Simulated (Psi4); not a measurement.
# BSiH3ClO (SMILES [SiH3]O[B]Cl): UCAM-B3LYP/cc-pVDZ

Aim: the energy change on altering one bond length of BSiH3ClO at UCAM-B3LYP/cc-pVDZ, from 2 runs. 

Program for the calculation: Psi4 1.11.

1 further run of the same task is left out (set aside as unsound or not needed).

### Step 1. Starting point

BSiH3ClO has 7 atoms, charge 0, and is taken as a doublet. As SMILES, `[SiH3]O[B]Cl`. The shape is that of a PBE0-D4/def2-TZVP optimisation. This is one conformer, not always the lowest.

Bond lengths: Si1–O2 1.667 Å, O2–B3 1.324 Å, B3–Cl4 1.747 Å, Si1–H5 1.480 Å, Si1–H6 1.482 Å, Si1–H7 1.480 Å. Angles: Si1–O2–B3 133.9°, O2–B3–Cl4 123.5°, O2–Si1–H5 107.1°, O2–Si1–H6 109.9°, O2–Si1–H7 107.2°, H5–Si1–H6 110.9°, H5–Si1–H7 110.6°, H6–Si1–H7 110.9°.

### Step 2. The energy at UCAM-B3LYP/cc-pVDZ

input.json

```json
{
 "schema_name": "qcschema_input",
 "schema_version": 1,
 "molecule": {
  "schema_name": "qcschema_molecule",
  "schema_version": 2,
  "symbols": ["Si", "O", "B", "Cl", "H", "H", "H"],
  "geometry": [-1.08281307, 1.46529364, 0.70826935, 0.0848487, -1.22529842, -0.44144002, 2.37387396, -1.96928359, -1.12741061, 3.03301043, -4.98282985, -2.30376512, -2.27012799, 0.86322689, 3.16736996, 0.97434279, 3.33839017, 1.02271978, -2.99767255, 2.38181081, -1.11191485],
  "molecular_charge": 0,
  "molecular_multiplicity": 2,
  "fix_symmetry": "c1"
 },
 "driver": "energy",
 "model": {
  "method": "cam-b3lyp",
  "basis": "cc-pVDZ"
 },
 "keywords": {
  "reference": "uks",
  "puream": true,
  "e_convergence": 1e-09,
  "d_convergence": 1e-08,
  "scf_type": "pk",
  "dft_radial_points": 99,
  "dft_spherical_points": 590,
  "maxiter": 100
 }
}
```

Launch:

```sh
$ psi4 --qcschema input.json -n 1 --memory 2200MB
```

stdout:

```text
[...]
  Running in c1 symmetry.
[...]
  Nuclear repulsion =  174.532066936539962
[...]
  Multiplicity = 2
[...]
  Nalpha       = 24
  Nbeta        = 23
[...]
    Number of basis functions: 79
[...]
   @UKS iter   1:  -851.46830463257584   -4.48046e-01   7.12206e-03 ADIIS/DIIS
[...]
   @UKS iter  13:  -851.59096343615056   -3.41061e-13   4.29765e-09 DIIS
[...]
   @S^2 Observed:                7.521033072E-01
[...]
    Orbital Energies [Eh]
    ---------------------
    Alpha Occupied:
       1A   -101.613081     2A    -66.263700     3A    -19.256558
       4A     -9.533303     5A     -7.294916     6A     -7.288715
       7A     -7.287641     8A     -6.922071     9A     -5.409431
      10A     -3.770747    11A     -3.766871    12A     -3.766826
      13A     -1.135777    14A     -0.921522    15A     -0.694795
      16A     -0.574040    17A     -0.525880    18A     -0.506223
      19A     -0.502867    20A     -0.422879    21A     -0.421257
      22A     -0.394656    23A     -0.390663    24A     -0.262521
    Alpha Virtual:
      25A      0.030638    26A      0.050713    27A      0.103206
[...]
  @UKS Final Energy:  -851.59096343615056
   => Energetics <=
    Nuclear Repulsion Energy =            174.5320669365399624
    One-Electron Energy =               -1521.8933536371187074
    Two-Electron Energy =                 543.3735261943775186
    DFT Exchange-Correlation Energy =     -47.6032029299492336
    Empirical Dispersion Energy =           0.0000000000000000
    VV10 Nonlocal Energy =                  0.0000000000000000
    Total Energy =                       -851.5909634361505596
[...]
 Multipole Moments:
 ------------------------------------------------------------------------------------
     Multipole            Electronic (a.u.)      Nuclear  (a.u.)        Total (a.u.)
 ------------------------------------------------------------------------------------
 L = 1.  Multiply by 2.5417464519 to convert [e a0] to [Debye]
 Dipole X            :          4.8908668           -5.3556156           -0.4647488
 Dipole Y            :         -6.9500203            7.6142246            0.6642042
 Dipole Z            :         -3.3276937            3.6447657            0.3170720
 Magnitude           :                                                    0.8704558
[...]
```

The result, in JSON:

```text
{
 "driver": "energy",
 "model": {
  "method": "cam-b3lyp",
  "basis": "cc-pVDZ"
 },
 "success": true,
 "return_result": -851.5909634361506,
 "properties": {
  "calcinfo_nbasis": 79,
  "calcinfo_nmo": 79,
  "calcinfo_nalpha": 24,
  "calcinfo_nbeta": 23,
  "calcinfo_natom": 7,
  "nuclear_repulsion_energy": 174.53206693653996,
  "return_energy": -851.5909634361506,
  "scf_one_electron_energy": -1521.8933536371187,
  "scf_two_electron_energy": 543.3735261943775,
  "scf_xc_energy": -47.603202929949234,
  "scf_dipole_moment": [-0.46474876752412086, 0.6642042407907427, 0.317071966698943],
  "scf_total_energy": -851.5909634361506,
  "scf_iterations": 13
 }
}
```

Wall time 36 s (1 thread of AMD EPYC 7R43 (Zen 3), shared host); peak memory 1.2 GiB.

### Step 3. The distorted shape, same level

bclh3osi.dat

```
memory 2200 mb

molecule {
  0 2
  Si    -1.28055968     2.36938397     1.06118704
  O     -0.11289791    -0.32120809    -0.08852233
  B      2.17612735    -1.06519326    -0.77449291
  Cl     3.03301043    -4.98282985    -2.30376512
  H     -2.46787460     1.76731723     3.52028765
  H      0.77659618     4.24248050     1.37563747
  H     -3.19541916     3.28590114    -0.75899716
  units bohr
  symmetry c1
  no_reorient
  no_com
}

set reference uks
set puream true
set e_convergence 1e-09
set d_convergence 1e-08
set scf_type pk
set dft_radial_points 99
set dft_spherical_points 590
set maxiter 100

E, wfn = energy('cam-b3lyp/cc-pVDZ', return_wfn=True)
oeprop(wfn, 'LOWDIN_CHARGES', 'MULLIKEN_CHARGES', 'WIBERG_LOWDIN_INDICES', title='CAM-B3LYP')
```

Launch:

```sh
$ psi4 -n 1 bclh3osi.dat bclh3osi.out
```

bclh3osi.out, shortened:

```text
[...]
  Running in c1 symmetry.
[...]
  Nuclear repulsion =  161.107110713458866
[...]
  Multiplicity = 2
[...]
  Nalpha       = 24
  Nbeta        = 23
[...]
    Number of basis functions: 79
[...]
   @UKS iter   1:  -851.41197874458248   -7.31999e-01   7.16655e-03 DIIS/ADIIS
[...]
   @UKS iter  14:  -851.54770767735295   -3.63798e-12   7.02876e-09 DIIS
[...]
   @S^2 Observed:                7.601428792E-01
[...]
  @UKS Final Energy:  -851.54770767735295
   => Energetics <=
    Nuclear Repulsion Energy =            161.1071107134588658
    One-Electron Energy =               -1495.0692392245700830
    Two-Electron Energy =                 529.9289656650096276
    DFT Exchange-Correlation Energy =     -47.5145448312514702
    Empirical Dispersion Energy =           0.0000000000000000
    VV10 Nonlocal Energy =                  0.0000000000000000
    Total Energy =                       -851.5477076773529461
[...]
 Multipole Moments:
 ------------------------------------------------------------------------------------
     Multipole            Electronic (a.u.)      Nuclear  (a.u.)        Total (a.u.)
 ------------------------------------------------------------------------------------
 L = 1.  Multiply by 2.5417464519 to convert [e a0] to [Debye]
 Dipole X            :        -39.5872998           38.7240977           -0.8632021
 Dipole Y            :         51.8556035          -50.1366640            1.7189395
 Dipole Z            :         25.5106614          -24.7511037            0.7595577
 Magnitude           :                                                    2.0680423
[...]
  Mulliken Charges: (a.u.)
   Center  Symbol    Alpha    Beta     Spin     Total
       1    SI     6.74894  6.75027 -0.00132  0.50079
       2     O     4.09492  4.06769  0.02723 -0.16262
       3     B     2.78837  2.09480  0.69357  0.11682
       4    CL     8.78699  8.50582  0.28117 -0.29281
       5     H     0.52555  0.52634 -0.00078 -0.05189
       6     H     0.52962  0.52871  0.00091 -0.05833
       7     H     0.52559  0.52638 -0.00079 -0.05197
   Total alpha = 24.00000, Total beta = 23.00000, Total charge = -0.00000
  Lowdin Charges: (a.u.)
[...]
```

Run time: 38 s. Hardware: 1 thread of AMD EPYC 7R43 (Zen 3), shared host; peak memory 1.1 GiB.

### Step 4. Results

Level: UCAM-B3LYP/cc-pVDZ.

| quantity | value |
| --- | --- |
| first shape: total energy | -851.59096 Eh |
| first shape: dipole moment | 2.21 D |
| first shape: HOMO energy (highest over α and β) | -7.14 eV |
| first shape: LUMO energy (lowest over α and β) | -0.47 eV |
| first shape: ⟨S²⟩ | 0.752 |
| distorted shape: total energy | -851.54771 Eh |
| distorted shape: dipole moment | 5.26 D |
| distorted shape: HOMO energy (highest over α and β) | -8.32 eV |
| distorted shape: LUMO energy (lowest over α and β) | -2.08 eV |
| distorted shape: ⟨S²⟩ | 0.760 |
| energy change with the B3–Cl4 bond stretched from 1.747 to 2.271 Å | 1.177 eV |

With the B3–Cl4 bond stretched from 1.747 to 2.271 Å the energy rises by 1.18 eV (114 kJ/mol). The first shape isn't relaxed at this level, so the change isn't measured from a minimum.
